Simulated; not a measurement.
# Sn3W: what a guessed cell relaxes into, part 4 of 4

Where does this trial cell of Sn3W go when cell and atoms are let free?

DFT PBE, scalar-relativistic, plane waves, PAW. Earlier steps stand in the parts before.

## Step 5: Relaxation repeated from the relaxed cell

The input, input.yaml:

```yaml
crystal:
  lattice:
    - [3.7327141778, 2.1550835354, 3.0511914687]
    - [-3.7327141778, 2.1550835354, 3.0511914687]
    - [0.0, -4.3101670707, 3.0511914687]
  atoms:
    - { symbol: Sn, position: [0.0, 0.5, 0.0] }
    - { symbol: Sn, position: [0.5, 0.0, 0.0] }
    - { symbol: Sn, position: [0.0, 0.0, 0.5] }
    - { symbol: W, position: [0.0, 0.0, 0.0] }
basis:
  ecutwfc: 420
kpoints:
  mp_grid: { grid: [6, 6, 6] }
hamiltonian:
  xc: pbe
scf:
  occupations: { method: gaussian, width: 0.02 }
output:
  forces: true
  stress: true
  eigenvalues: true
relax:
  adjacent_minimum: "off"
  f_tol: 0.01
  max_steps: 80
  cell: { stress_tol: 0.05 }
```

The run is started by

```
$ dft run input.yaml --threads 1 --pin off --max-ram 2560MiB --backend cpu --events-out ev --progress --plain --runs-dir out
```

What it wrote (excerpt; [...] marks lines left out):

```text
Warning: RAYON_NUM_THREADS=1 ignored (pool sized by the plan → 1); use --threads N
[...]
Pseudopotentials: kind: paw
Pseudopotential: Sn, paw, valence charge 14, recommended cutoff 420 eV (normal), Sn.paw
Pseudopotential: W, paw, valence charge 14, recommended cutoff 420 eV (normal), W.paw
Functional definition: PBE
[...]
Crystal: 4 atoms, lattice volume = 147.268 Å³
[...]
  cell:  # Å, volume = 147.2684 Å³
    - [3.7327141778051134, 2.1550835353803817, 3.0511914686882284]
    - [-3.7327141778051134, 2.1550835353803817, 3.0511914686882284]
    - [0.0, -4.310167070710762, 3.0511914687235433]
  atoms:
    - { symbol: Sn, position: [-2.7755575615628914e-17, 0.49999999999999994, -2.7755575615628914e-17] }
    - { symbol: Sn, position: [0.49999999999999994, -2.7755575615628914e-17, -2.7755575615628914e-17] }
    - { symbol: Sn, position: [0.0, 0.0, 0.49999999999999994] }
    - { symbol: W, position: [0.0, 0.0, 0.0] }
```

It took 43 s on 1 thread of Intel Xeon at 2.50GHz (Skylake/Cascade Lake), shared host; peak memory 0.48 GiB.

Relaxation path:

```
step  energy from step 1 (eV/cell)  largest force component (eV/Å)  pressure (GPa)  volume (Å³)
   1                        0.0000                          0.0000            0.00       147.27
   2                        0.0000                          0.0000            0.00       147.27
```

Step 1 is the start. Step 2 repeats the geometry before it on a plane-wave basis chosen anew for that cell, so its energy need not be comparable with the rows above.

|  | before | after | change |
| --- | --- | --- | --- |
| a (Å) | 5.281 | 5.281 | 0.0 % |
| b (Å) | 5.281 | 5.281 | 0.0 % |
| c (Å) | 5.281 | 5.281 | 0.0 % |
| volume (Å³/atom) | 36.82 | 36.82 | 0.0 % |
| shortest distance (Å) | 2.640 | 2.640 | 0.0 % |
| space group (0.01 Å) | Pm-3m | Pm-3m | same |

## Step 6: Variant: basis.precision f64, eigensolver.kind davidson, scf.algorithm density_mixing, f_tol 0.05, max_displacement 0.3

Edit input.yaml of step 5 so:

```diff
@@ -12,2 +12,3 @@
   ecutwfc: 420
+  precision: f64
 kpoints:
@@ -18,10 +19,13 @@
   occupations: { method: gaussian, width: 0.02 }
+  eigensolver: { kind: davidson }
+  algorithm: density_mixing
 output:
   forces: true
+  eigenvalues: true
   stress: true
-  eigenvalues: true
 relax:
   adjacent_minimum: "off"
-  f_tol: 0.01
+  f_tol: 0.05
   max_steps: 80
   cell: { stress_tol: 0.05 }
+  max_displacement: 0.3
```

The run is started by

```
$ dft run input.yaml --threads 1 --pin off --max-ram 2560MiB --backend cpu --events-out ev --progress --plain --runs-dir out
```

What it wrote (excerpt; [...] marks lines left out):

```text
Warning: RAYON_NUM_THREADS=1 ignored (pool sized by the plan → 1); use --threads N
[...]
[... 4 set-up lines as earlier in the session ...]
[...]
Crystal: 4 atoms, lattice volume = 147.268 Å³
[...]
  cell:  # Å, volume = 147.2684 Å³
    - [3.7327141778051134, 2.1550835353803817, 3.0511914686882284]
    - [-3.7327141778051134, 2.1550835353803817, 3.0511914686882284]
    - [0.0, -4.310167070710762, 3.0511914687235433]
  atoms:
    - { symbol: Sn, position: [-2.7755575615628914e-17, 0.49999999999999994, -2.7755575615628914e-17] }
    - { symbol: Sn, position: [0.49999999999999994, -2.7755575615628914e-17, -2.7755575615628914e-17] }
    - { symbol: Sn, position: [0.0, 0.0, 0.49999999999999994] }
    - { symbol: W, position: [0.0, 0.0, 0.0] }
```

Wall time 61 s (1 thread of Intel Xeon at 2.50GHz (Skylake/Cascade Lake), shared host); peak memory 0.46 GiB.

```
    run     ending  energy change  pressure (GPa)  gap (eV)  force (eV/Å)  cycles  time
 step 5  converged              0             0.0      0.44          0.00       -  43 s
variant  converged   0.0 meV/atom             0.0      0.44          0.00       -  61 s
```

Same state: the changed arithmetic precision, solver, convergence setting and walk settings leaves the energy within 0.5 meV/atom.

## Step 7: Results

This closing draws on all 4 parts. Changes of volume or cell count from the first structure of part 1.

```
                              quantity                                                                      value
symmetry at the end (tolerance 0.02 Å)                                                space group Pm-3m (No. 221)
                     conventional cell  a = 5.281 Å, b = 5.281 Å, c = 5.281 Å, α = 90.00°, β = 90.00°, γ = 90.00°
                                volume                                                              36.82 Å³/atom
     energy over the elements, grey Sn                                                              +0.41 eV/atom
                       gap on the mesh                                                                    0.44 eV
```

What this shows: The symmetry goes from space group R-3c (No. 167) to space group Pm-3m (No. 221) (read at 0.02 Å; 0.001 Å gives R-3m (No. 166)), and the volume per atom grows by 46.3 % from the first guess. With a positive formation energy it can't be a ground state. No finished test with a distortion of lower symmetry is shown, so the end may be a saddle point. Spin-orbit coupling is left out, which matters for the bands of W.
